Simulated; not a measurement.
# InP: the cost of one run

Method: DFT PBE+D3(BJ), scalar-relativistic, plane waves, PAW.

4 further runs of the same task are left out: 4 set aside as unsound or not needed.

### 1 The system as given

It takes space group P3m1 (No. 156, trigonal). Conventional cell: a = 4.202 Å, b = 4.202 Å, c = 28.000 Å, α = 90.00°, β = 90.00°, γ = 120.00°. Around In (site symmetry 3m) lie 3 P at 2.48 Å. P (site symmetry 3m) has 3 In at 2.48 Å as nearest neighbours.

Structure file:

```xyz
2
Lattice="4.2025 0.0000 0.0000 -2.1012 3.6395 0.0000 0.0000 0.0000 28.0000" Properties=species:S:1:pos:R:3 pbc="T T T"
In    0.0000    2.4263   14.2520
P     2.1012    1.2132   13.7480
```

This sheet was relaxed beforehand with the same method; its gap on the mesh is 1.14 eV.

### 2 Setting up the map

Atoms count from 1 in the order of the input.

The upper layer of a bilayer is slid over the lower one; relaxed at each slide: the heights of all atoms; the origin of the map has P4 above In1.

The axes are (1) slide of the upper layer along the first cell vector, from P4 above In1: 6 values from 0.000 to 0.833, periodic; (2) slide of the upper layer along the second cell vector, from P4 above In1: 6 values from 0.000 to 0.833, periodic.

Relaxed at each point: the heights of all atoms. Points are written as (first, second).

The two vectors of the plane (Å): (4.202, 0.000, 0.000); (-2.101, 3.639, 0.000).

### 3 The run at (0/6, 0/6) of the map's two axes

Input file input.yaml:

```yaml
crystal:
  lattice:
    - [4.2024829792, 0.0, 0.0]
    - [-2.1012414896, 3.639457019, 0.0]
    - [0.0, 0.0, 18.508050874]
  atoms:
    - { symbol: In, position: [0.3333333333, 0.6666666667, 0.2703702011] }
    - { symbol: P, position: [0.6666666667, 0.3333333333, 0.2431374341] }
    - { symbol: In, position: [0.0, 1.0, 0.5171560711] }
    - { symbol: P, position: [0.3333333333, 0.6666666667, 0.4899233041] }
basis:
  ecutwfc: 420
kpoints:
  mp_grid: { grid: [9, 9, 1] }
hamiltonian:
  xc: pbe
  dispersion: d3bj
scf:
  occupations: { method: gaussian, width: 0.05 }
output:
  forces: true
  eigenvalues: true
relax:
  adjacent_minimum: "off"
  f_tol: 0.003
  max_steps: 20
  constraints: [{ site: 1 }, { sites: [0, 2, 3], fix: xy }]
efield:
  axis: 3
  dipole_correction: true
  ramp_width: 0.04
```

Run with:

```sh
$ dft run input.yaml --threads 1 --pin off --max-ram 3072MiB --backend cpu --events-out ev --progress --plain --runs-dir out
```

What time and memory should one allow on 1 thread of Intel Xeon Platinum 8175M at 2.50GHz (Skylake/Cascade Lake), shared host?

About 73 s, with a peak of 0.51 GiB.
